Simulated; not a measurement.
# A two-dimensional sheet of Mo₂C of the M2X type: a line through an energy map

How does the energy of a two-dimensional sheet of Mo₂C of the M2X type (3 atoms in the cell) vary with lattice constant a of the sheet (both vectors scaled alike), at thickness: height of Mo1 above Mo2, all heights scaled alike = 2.372 Å?

Computed with an electronic-structure code (DFT PBE+D3(BJ), scalar-relativistic, plane waves, PAW, unless a step's input says otherwise).

20 further runs of the same task are left out: 20 set aside as unsound or not needed.

## (1) The structure to begin with

It takes space group P-3m1 (No. 164, trigonal). The conventional cell has a = 2.730 Å, b = 2.730 Å, c = 30.000 Å, α = 90.00°, β = 90.00°, γ = 120.00°. Around Mo (site symmetry 3m) lie 3 C at 1.97 Å. Around C (site symmetry -3m) lie 6 Mo at 1.97 Å.

Coordinates:

```cif
data_structure
_symmetry_space_group_name_H-M 'P 1'
_symmetry_Int_Tables_number 1
_cell_length_a 2.7300
_cell_length_b 2.7300
_cell_length_c 30.0000
_cell_angle_alpha 90.000
_cell_angle_beta 90.000
_cell_angle_gamma 120.000
_cell_volume 193.63
loop_
_atom_site_label
_atom_site_type_symbol
_atom_site_fract_x
_atom_site_fract_y
_atom_site_fract_z
_atom_site_occupancy
Mo1 Mo 0.33333 0.66667 0.53953 1
Mo2 Mo 0.66667 0.33333 0.46047 1
C1 C 0.00000 0.00000 0.50000 1
```

This is the geometry of the first run shown, built on a cell relaxed beforehand with the same method.

## (2) What is varied

Atoms count from 1 in the order of the input.

The lattice constant and the thickness of a sheet are varied, nothing relaxed.

First coordinate, lattice constant a of the sheet (both vectors scaled alike): 7 values from 2.653 to 3.114 Å. Second coordinate, thickness: height of Mo1 above Mo2, all heights scaled alike: 7 values from 2.284 to 2.814 Å.

Nothing else is relaxed. Points are written as (first, second).

## (3) The run at (2.730 Å, 2.372 Å)

Along c the cell is not periodic, so the sheet has no images above or below.

input.yaml

```yaml
crystal:
  lattice:
    - [2.73, 0.0, 0.0]
    - [-1.365, 2.3642493523, 0.0]
    - [0.0, 0.0, 30.0]
  atoms:
    - { symbol: Mo, position: [0.3333333333, 0.6666666667, 0.5395333333] }
    - { symbol: Mo, position: [0.6666666667, 0.3333333333, 0.4604666667] }
    - { symbol: C, position: [0.0, 0.0, 0.5] }
  periodic: [true, true, false]
basis:
  ecutwfc: 420
kpoints:
  mp_grid: { grid: [18, 18, 1] }
hamiltonian:
  xc: pbe
  dispersion: d3bj
scf:
  occupations: { method: gaussian, width: 0.1 }
output:
  forces: true
  stress: true
  eigenvalues: true
```

On the command line:

```console
> dft run input.yaml --threads 1 --pin off --max-ram 3072MiB --backend cpu --events-out ev --progress --plain --runs-dir out
```

Standard output:

```text
Warning: RAYON_NUM_THREADS=1 ignored (pool sized by the plan → 1); use --threads N
Engine: dft, x86_64-unknown-linux-gnu
Pseudopotentials: kind: paw
Pseudopotential: Mo, paw, valence charge 14, recommended cutoff 420 eV (normal), Mo.paw
Pseudopotential: C, paw, valence charge 4, recommended cutoff 420 eV (normal), C.paw
Functional definition: PBE
  parameter kappa = 0.804
  parameter beta = 0.06672455060314922
  exchange = pbe_x(kappa = kappa, mu = beta*pi^2/3)
  correlation = pbe_c(beta = beta)
Crystal: 3 atoms, lattice volume = 193.632 Å³
Basis set: ecut = 420 eV, 3827 PW (Γ), exchange–correlation on 40×40×432 points (8 copies of the dense FFT grid, shifted against one another)
Bands: 20, of which v1, the nominal top of the filled ones, is band 16 counted from 1 (15 counted from 0)
Symmetry: 12 space group operations
Space group: P-3m1 (ITA 164), of the structure as read, at distance tolerance 5.8e-5 Å
k-points: 37 of 324
Non-local potential: Mo, projectors of the file, l = 0: 3, l = 1: 2, l = 2: 2, l = 3: 1
Non-local potential: C, projectors of the file, l = 0: 2, l = 1: 2, l = 2: 1
PAW form: soft (Blöchl's): semilocal exchange-correlation on the pseudo side does not see the compensation charge
PAW one-centre angular grid: Mo, 590 points (default); XC on 64 Gauss nodes
PAW one-centre angular grid: C, 110 points (default); XC on 64 Gauss nodes
Initial density: superposition of atomic densities (neutral atoms: chi_scale 0, normalization atom), corrected by the library's trained network
Initial wavefunctions: pseudopotential atomic-orbital guess
Functional: x = pbe(κ = 0.804, μ = 0.2195149727645171), c = pbe(β = 0.06672455060314922)
SCF iter   1: F=—  HF=-10160.299133 eV  |F-HF|=—  |Δ(HF+E_count)|=         —  Δρ=6.43e-3  dr2=9.81e-2  ethr=1.77e-3  ⟨swp⟩=12.1  Hψ=6347  notcnv=0
preconditioner: auto → LDOS  [metal: Δε(μ)=0.075 eV  Ē_g=6.801 eV  σ=0.100 eV  W_gap=0.40  n_scr=18 (ndim 8)  ℏωp=10.7 eV  f_vac=0.765  D(μ)=1.61/eV (n_scr^D=10)  β→1.0]
SCF iter   2: F=—  HF=-10160.296027 eV  |F-HF|=—  |Δ(HF+E_count)|=   3.11e-3  Δρ=3.08e-3  dr2=5.91e-2  ethr=3.06e-4  ⟨swp⟩=4.0  Hψ=2400  notcnv=0  defer=5
SCF iter   3: F=—  HF=-10160.287143 eV  |F-HF|=—  |Δ(HF+E_count)|=   8.88e-3  Δρ=7.87e-4  dr2=4.25e-3  ethr=1.85e-4  ⟨swp⟩=3.8  Hψ=1791  notcnv=0  defer=5
SCF iter   4: F=—  HF=-10160.286667 eV  |F-HF|=—  |Δ(HF+E_count)|=   4.76e-4  Δρ=2.49e-4  dr2=8.88e-5  ethr=1.33e-5  ⟨swp⟩=3.9  Hψ=1839  notcnv=0  defer=5
SCF iter   5: F=—  HF=-10160.286828 eV  |F-HF|=—  |Δ(HF+E_count)|=   1.62e-4  Δρ=7.16e-5  dr2=7.39e-6  ethr=2.77e-7  ⟨swp⟩=3.7  Hψ=1823  notcnv=0  defer=4
SCF iter   6: F=—  HF=-10160.286834 eV  |F-HF|=—  |Δ(HF+E_count)|=   5.55e-6  Δρ=2.24e-5  dr2=7.60e-7  ethr=2.31e-8  ⟨swp⟩=3.8  Hψ=1784  notcnv=0  defer=4
SCF iter   7: F=-10160.286835 eV  HF=-10160.286835 eV  |F-HF|=9.84e-8  |Δ(HF+E_count)|=   9.54e-7  Δρ=4.99e-6  dr2=3.14e-8  ethr=3.13e-10  ⟨swp⟩=15.6  Hψ=5907  notcnv=0
SCF 1 converged in 7 iterations: F = -10160.286835 eV  dr2 = 3.14e-8
SCF converged after 7 iterations
Free energy (F): -10160.286835 eV
Harris-Foulkes:  -10160.286835 eV  (|F-HF|=9.84e-8)
Internal energy: -10160.279822 eV  (E = F + TS)
E sigma→0 (E₀):  -10160.283328 eV
Entropy (-TS):   -0.007013 eV (-2.338 meV/atom)
Fermi energy:    -4.980796 eV
--- Per-component energies (eV) ---
  E_band       = -905.567921
  E_kinetic    = 994.596373
  E_local      = -89378.613486  (includes V_loc(G=0)·N_el)
  E_nonlocal   = 316.832692
  E_hartree    = 43992.244407
  E_xc         = -420.905815
  E_vxc        = -525.450190  (∫ρ·V_xc dr)
  E_paw        = -6503.924554  (= ΣΔE_a)
  E_vpaw       = -297.406293  (= ΣTr[D̂ρ^β])
  E_aug_tail   = 0.000140  (compensation charges beyond the density's cutoff)
  E_ewald      = 40840.601122
  E_disp       = -1.110701  (pairwise vdW)
  E_smearing   = -0.007013  (= −TS)
  E_closure    = 0.000000  (closes the sum)
  Σ components = -10160.286835   (vs F -10160.286835, Δ=0.00e0)
--- Forces (eV/Å), atoms counted from 1 ---
  atom   1  Mo     0.00000000     0.00000000     4.72383205
  atom   2  Mo    -0.00000000    -0.00000000    -4.72383205
  atom   3  C     -0.00000000     0.00000000     0.00000000
  max |Σ_I F_I| component: 4.63e-18 eV/Å
--- 2D stress c σ (N/m, compression-positive) ---
       37.030840      -0.000000       0.000000
        0.000000      37.030840       0.000000
        0.000000       0.000000       0.000000
  P = ½ c Tr σ = 37.0308 N/m
--- Band table (eV; the first three rows and the last of 37) ---
  k-point 0: bands = ["-66.2555", "-66.1218", "-41.0265", "-40.1163", "-39.5867", "-39.5867", "-39.5260", "-39.5260", "-18.3212", "-13.1099", "-10.1717", "-10.1717", "-8.3502", "-6.4254", "-6.4254", "-5.9366", "-5.7407", "-4.2469", "-4.2469", "-3.4478"]
  k-point 1: bands = ["-66.2473", "-66.1154", "-41.0152", "-40.1147", "-39.6381", "-39.6020", "-39.5707", "-39.5325", "-18.2731", "-12.9953", "-10.3140", "-10.1410", "-8.2914", "-6.6479", "-6.3169", "-5.9971", "-5.7066", "-4.4302", "-4.3748", "-3.3363"]
  k-point 2: bands = ["-66.2239", "-66.0969", "-40.9830", "-40.1126", "-39.7807", "-39.6987", "-39.6436", "-39.5534", "-18.1438", "-12.6794", "-10.6803", "-10.0660", "-8.1559", "-7.0894", "-6.3004", "-5.9998", "-5.6614", "-4.5482", "-4.5245", "-3.1465"]
  k-point 36: bands = ["-65.9107", "-65.9107", "-40.8373", "-40.7096", "-40.7096", "-40.5495", "-40.1230", "-40.1230", "-17.3433", "-12.0874", "-12.0874", "-10.6124", "-6.9808", "-6.7715", "-6.7715", "-5.9066", "-3.1884", "-3.1884", "-1.5244", "-1.5244"]
```

Wall time 7.4 s (1 thread of Intel Xeon Platinum 8124M at 3.00GHz (Skylake/Cascade Lake), shared host); peak memory 0.48 GiB.

Read from this run: work function 4.98 eV.

## (4) Grid point (2.807 Å, 2.372 Å)

Edit input.yaml of step 3 so:

```diff
@@ -2,4 +2,4 @@
   lattice:
-    - [2.73, 0.0, 0.0]
-    - [-1.365, 2.3642493523, 0.0]
+    - [2.807, 0.0, 0.0]
+    - [-1.4035, 2.4309333084, 0.0]
     - [0.0, 0.0, 30.0]
```

On the command line:

```console
> dft run input.yaml --threads 1 --pin off --max-ram 3072MiB --backend cpu --events-out ev --progress --plain --runs-dir out
```

Standard output:

```text
Warning: RAYON_NUM_THREADS=1 ignored (pool sized by the plan → 1); use --threads N
[... 9 set-up lines as earlier in the session ...]
Crystal: 3 atoms, lattice volume = 204.709 Å³
Basis set: ecut = 420 eV, 4061 PW (Γ), exchange–correlation on 40×40×432 points (8 copies of the dense FFT grid, shifted against one another)
Bands: 20, of which v1, the nominal top of the filled ones, is band 16 counted from 1 (15 counted from 0)
[... 1 set-up line as earlier in the session ...]
Space group: P-3m1 (ITA 164), of the structure as read, at distance tolerance 5.9e-5 Å
k-points: 37 of 324
[... 8 set-up lines as earlier in the session ...]
SCF iter   1: F=—  HF=-10160.958431 eV  |F-HF|=—  |Δ(HF+E_count)|=         —  Δρ=5.61e-3  dr2=6.24e-2  ethr=1.77e-3  ⟨swp⟩=11.5  Hψ=6124  notcnv=0
preconditioner: auto → LDOS  [metal: Δε(μ)=0.027 eV  Ē_g=6.444 eV  σ=0.100 eV  W_gap=0.15  n_scr=18 (ndim 8)  ℏωp=10.4 eV  f_vac=0.765  D(μ)=1.92/eV (n_scr^D=12)  β→1.0]
SCF iter   2: F=—  HF=-10160.956174 eV  |F-HF|=—  |Δ(HF+E_count)|=   2.26e-3  Δρ=2.39e-3  dr2=2.23e-2  ethr=1.95e-4  ⟨swp⟩=3.8  Hψ=2227  notcnv=0  defer=5
SCF iter   3: F=—  HF=-10160.952461 eV  |F-HF|=—  |Δ(HF+E_count)|=   3.71e-3  Δρ=4.68e-4  dr2=1.22e-3  ethr=6.96e-5  ⟨swp⟩=3.8  Hψ=1631  notcnv=0  defer=5
SCF iter   4: F=—  HF=-10160.952514 eV  |F-HF|=—  |Δ(HF+E_count)|=   5.31e-5  Δρ=2.64e-4  dr2=1.81e-4  ethr=3.83e-6  ⟨swp⟩=3.4  Hψ=1760  notcnv=0  defer=5
SCF iter   5: F=—  HF=-10160.952492 eV  |F-HF|=—  |Δ(HF+E_count)|=   2.18e-5  Δρ=6.94e-5  dr2=6.89e-6  ethr=5.64e-7  ⟨swp⟩=3.9  Hψ=1715  notcnv=0  defer=5
SCF iter   6: F=—  HF=-10160.952642 eV  |F-HF|=—  |Δ(HF+E_count)|=   1.51e-4  Δρ=1.90e-5  dr2=7.34e-7  ethr=2.15e-8  ⟨swp⟩=3.4  Hψ=1744  notcnv=0  defer=2
SCF iter   7: F=-10160.952643 eV  HF=-10160.952643 eV  |F-HF|=2.11e-8  |Δ(HF+E_count)|=   4.04e-7  Δρ=5.75e-6  dr2=5.81e-8  ethr=3.13e-10  ⟨swp⟩=15.2  Hψ=5642  notcnv=0
SCF 1 converged in 7 iterations: F = -10160.952643 eV  dr2 = 5.81e-8
SCF converged after 7 iterations
Free energy (F): -10160.952643 eV
Harris-Foulkes:  -10160.952643 eV  (|F-HF|=2.11e-8)
Internal energy: -10160.942441 eV  (E = F + TS)
E sigma→0 (E₀):  -10160.947542 eV
Entropy (-TS):   -0.010202 eV (-3.401 meV/atom)
Fermi energy:    -4.999716 eV
--- Per-component energies (eV) ---
  E_band       = -903.217898
  E_kinetic    = 985.800820
  E_local      = -84695.242779  (includes V_loc(G=0)·N_el)
  E_nonlocal   = 315.167627
  E_hartree    = 41654.596957
  E_xc         = -418.402967
  E_vxc        = -522.085848  (∫ρ·V_xc dr)
  E_paw        = -6502.913104  (= ΣΔE_a)
  E_vpaw       = -296.016225  (= ΣTr[D̂ρ^β])
  E_aug_tail   = 0.000103  (compensation charges beyond the density's cutoff)
  E_ewald      = 38501.097622
  E_disp       = -1.046719  (pairwise vdW)
  E_smearing   = -0.010202  (= −TS)
  E_closure    = 0.000000  (closes the sum)
  Σ components = -10160.952643   (vs F -10160.952643, Δ=0.00e0)
--- Forces (eV/Å), atoms counted from 1 ---
  atom   1  Mo     0.00000000     0.00000000     2.94643577
  atom   2  Mo    -0.00000000    -0.00000000    -2.94643577
  atom   3  C     -0.00000000     0.00000000     0.00000000
  max |Σ_I F_I| component: 9.25e-18 eV/Å
--- 2D stress c σ (N/m, compression-positive) ---
       21.585755       0.000000       0.000000
        0.000000      21.585755       0.000000
        0.000000       0.000000       0.000000
  P = ½ c Tr σ = 21.5858 N/m
--- Band table (eV; the first three rows and the last of 37) ---
  k-point 0: bands = ["-66.2715", "-66.1555", "-40.9445", "-40.1521", "-39.7619", "-39.7619", "-39.7007", "-39.7007", "-18.1673", "-12.8136", "-10.0629", "-10.0629", "-7.9399", "-6.3574", "-6.3574", "-5.8096", "-5.6682", "-4.4433", "-4.4433", "-3.5459"]
  k-point 1: bands = ["-66.2655", "-66.1510", "-40.9356", "-40.1522", "-39.8007", "-39.7740", "-39.7347", "-39.7055", "-18.1231", "-12.7098", "-10.1912", "-10.0368", "-7.8950", "-6.5589", "-6.2621", "-5.8773", "-5.6272", "-4.5477", "-4.5352", "-3.4472"]
  k-point 2: bands = ["-66.2481", "-66.1380", "-40.9102", "-40.1555", "-39.9078", "-39.8321", "-39.8071", "-39.7211", "-18.0024", "-12.4204", "-10.5224", "-9.9731", "-7.7995", "-6.9577", "-6.1842", "-5.9852", "-5.5586", "-4.6636", "-4.5548", "-3.2391"]
  k-point 36: bands = ["-66.0137", "-66.0137", "-40.7448", "-40.6584", "-40.6584", "-40.4820", "-40.1738", "-40.1738", "-17.1640", "-11.7505", "-11.7505", "-10.3442", "-6.9088", "-6.7266", "-6.7266", "-5.7398", "-3.3680", "-3.3680", "-1.7689", "-1.7689"]
```

Wall time 7.4 s (1 thread of Intel Xeon Platinum 8124M at 3.00GHz (Skylake/Cascade Lake), shared host); peak memory 0.49 GiB.

From the log: work function 5.00 eV.

## (5) Point (2.884 Å, 2.372 Å)

Edit input.yaml of step 4 so:

```diff
@@ -2,4 +2,4 @@
   lattice:
-    - [2.807, 0.0, 0.0]
-    - [-1.4035, 2.4309333084, 0.0]
+    - [2.884, 0.0, 0.0]
+    - [-1.442, 2.4976172645, 0.0]
     - [0.0, 0.0, 30.0]
```

On the command line:

```console
> dft run input.yaml --threads 1 --pin off --max-ram 3072MiB --backend cpu --events-out ev --progress --plain --runs-dir out
```

Standard output:

```text
Warning: RAYON_NUM_THREADS=1 ignored (pool sized by the plan → 1); use --threads N
[... 9 set-up lines as earlier in the session ...]
Crystal: 3 atoms, lattice volume = 216.094 Å³
Basis set: ecut = 420 eV, 4205 PW (Γ), exchange–correlation on 40×40×432 points (8 copies of the dense FFT grid, shifted against one another)
Bands: 20, of which v1, the nominal top of the filled ones, is band 16 counted from 1 (15 counted from 0)
[... 1 set-up line as earlier in the session ...]
Space group: P-3m1 (ITA 164), of the structure as read, at distance tolerance 6.0e-5 Å
k-points: 37 of 324
[... 8 set-up lines as earlier in the session ...]
SCF iter   1: F=—  HF=-10161.317400 eV  |F-HF|=—  |Δ(HF+E_count)|=         —  Δρ=4.65e-3  dr2=4.07e-2  ethr=1.77e-3  ⟨swp⟩=11.6  Hψ=5898  notcnv=0
preconditioner: auto → LDOS  [metal: Δε(μ)=0.050 eV  Ē_g=6.107 eV  σ=0.100 eV  W_gap=0.28  n_scr=18 (ndim 8)  ℏωp=10.1 eV  f_vac=0.765  D(μ)=1.69/eV (n_scr^D=10)  β→1.0]
SCF iter   2: F=—  HF=-10161.318623 eV  |F-HF|=—  |Δ(HF+E_count)|=   1.22e-3  Δρ=2.08e-3  dr2=1.66e-2  ethr=1.27e-4  ⟨swp⟩=3.8  Hψ=2247  notcnv=0  defer=4
SCF iter   3: F=—  HF=-10161.315458 eV  |F-HF|=—  |Δ(HF+E_count)|=   3.16e-3  Δρ=3.70e-4  dr2=6.66e-4  ethr=5.20e-5  ⟨swp⟩=3.2  Hψ=1378  notcnv=0  defer=4
SCF iter   4: F=—  HF=-10161.315587 eV  |F-HF|=—  |Δ(HF+E_count)|=   1.29e-4  Δρ=2.33e-4  dr2=1.15e-4  ethr=2.08e-6  ⟨swp⟩=3.5  Hψ=1732  notcnv=0  defer=4
SCF iter   5: F=—  HF=-10161.315561 eV  |F-HF|=—  |Δ(HF+E_count)|=   2.66e-5  Δρ=5.56e-5  dr2=4.12e-6  ethr=3.61e-7  ⟨swp⟩=3.7  Hψ=1705  notcnv=0  defer=4
SCF iter   6: F=—  HF=-10161.315706 eV  |F-HF|=—  |Δ(HF+E_count)|=   1.45e-4  Δρ=1.84e-5  dr2=9.36e-7  ethr=1.29e-8  ⟨swp⟩=3.6  Hψ=1753  notcnv=0  defer=2
SCF iter   7: F=-10161.315706 eV  HF=-10161.315706 eV  |F-HF|=3.43e-8  |Δ(HF+E_count)|=   5.56e-8  Δρ=6.13e-6  dr2=5.54e-8  ethr=3.13e-10  ⟨swp⟩=11.0  Hψ=5809  notcnv=0
SCF 1 converged in 7 iterations: F = -10161.315706 eV  dr2 = 5.54e-8
SCF converged after 7 iterations
Free energy (F): -10161.315706 eV
Harris-Foulkes:  -10161.315706 eV  (|F-HF|=3.43e-8)
Internal energy: -10161.306408 eV  (E = F + TS)
E sigma→0 (E₀):  -10161.311057 eV
Entropy (-TS):   -0.009298 eV (-3.099 meV/atom)
Fermi energy:    -4.972928 eV
--- Per-component energies (eV) ---
  E_band       = -900.574732
  E_kinetic    = 977.992468
  E_local      = -80388.102830  (includes V_loc(G=0)·N_el)
  E_nonlocal   = 313.895881
  E_hartree    = 39504.740219
  E_xc         = -416.063408
  E_vxc        = -518.940655  (∫ρ·V_xc dr)
  E_paw        = -6502.092592  (= ΣΔE_a)
  E_vpaw       = -294.888108  (= ΣTr[D̂ρ^β])
  E_aug_tail   = 0.000089  (compensation charges beyond the density's cutoff)
  E_ewald      = 36349.311729
  E_disp       = -0.987966  (pairwise vdW)
  E_smearing   = -0.009298  (= −TS)
  E_closure    = 0.000000  (closes the sum)
  Σ components = -10161.315706   (vs F -10161.315706, Δ=0.00e0)
--- Forces (eV/Å), atoms counted from 1 ---
  atom   1  Mo     0.00000000     0.00000000     1.33708995
  atom   2  Mo    -0.00000000    -0.00000000    -1.33708995
  atom   3  C      0.00000000     0.00000000     0.00000000
  max |Σ_I F_I| component: 9.25e-18 eV/Å
--- 2D stress c σ (N/m, compression-positive) ---
        9.531384       0.000000       0.000000
        0.000000       9.531384       0.000000
        0.000000       0.000000       0.000000
  P = ½ c Tr σ = 9.5314 N/m
--- Band table (eV; the first three rows and the last of 37) ---
  k-point 0: bands = ["-66.2882", "-66.1876", "-40.8710", "-40.1822", "-39.8975", "-39.8975", "-39.8363", "-39.8363", "-17.9648", "-12.4828", "-9.9241", "-9.9241", "-7.5454", "-6.2880", "-6.2880", "-5.6932", "-5.5992", "-4.5859", "-4.5859", "-3.6215"]
  k-point 1: bands = ["-66.2838", "-66.1844", "-40.8640", "-40.1836", "-39.9265", "-39.9070", "-39.8622", "-39.8398", "-17.9241", "-12.3881", "-10.0406", "-9.9017", "-7.5121", "-6.4712", "-6.2048", "-5.7626", "-5.5524", "-4.6523", "-4.6369", "-3.5344"]
  k-point 2: bands = ["-66.2709", "-66.1754", "-40.8439", "-40.1912", "-40.0056", "-39.9361", "-39.9333", "-39.8513", "-17.8117", "-12.1223", "-10.3416", "-9.8466", "-7.4525", "-6.8283", "-6.0636", "-5.9643", "-5.4640", "-4.7437", "-4.5809", "-3.3564"]
  k-point 36: bands = ["-66.0944", "-66.0944", "-40.6697", "-40.6178", "-40.6178", "-40.4311", "-40.2082", "-40.2082", "-16.9562", "-11.4123", "-11.4123", "-10.0620", "-6.8213", "-6.6573", "-6.6573", "-5.5758", "-3.5383", "-3.5383", "-1.9782", "-1.9782"]
```

Run time: 7.9 s. Hardware: 1 thread of Intel Xeon Platinum 8124M at 3.00GHz (Skylake/Cascade Lake), shared host; peak memory 0.49 GiB.

Read from this run: work function 4.97 eV.

(Part 1 of 2 ends here.)
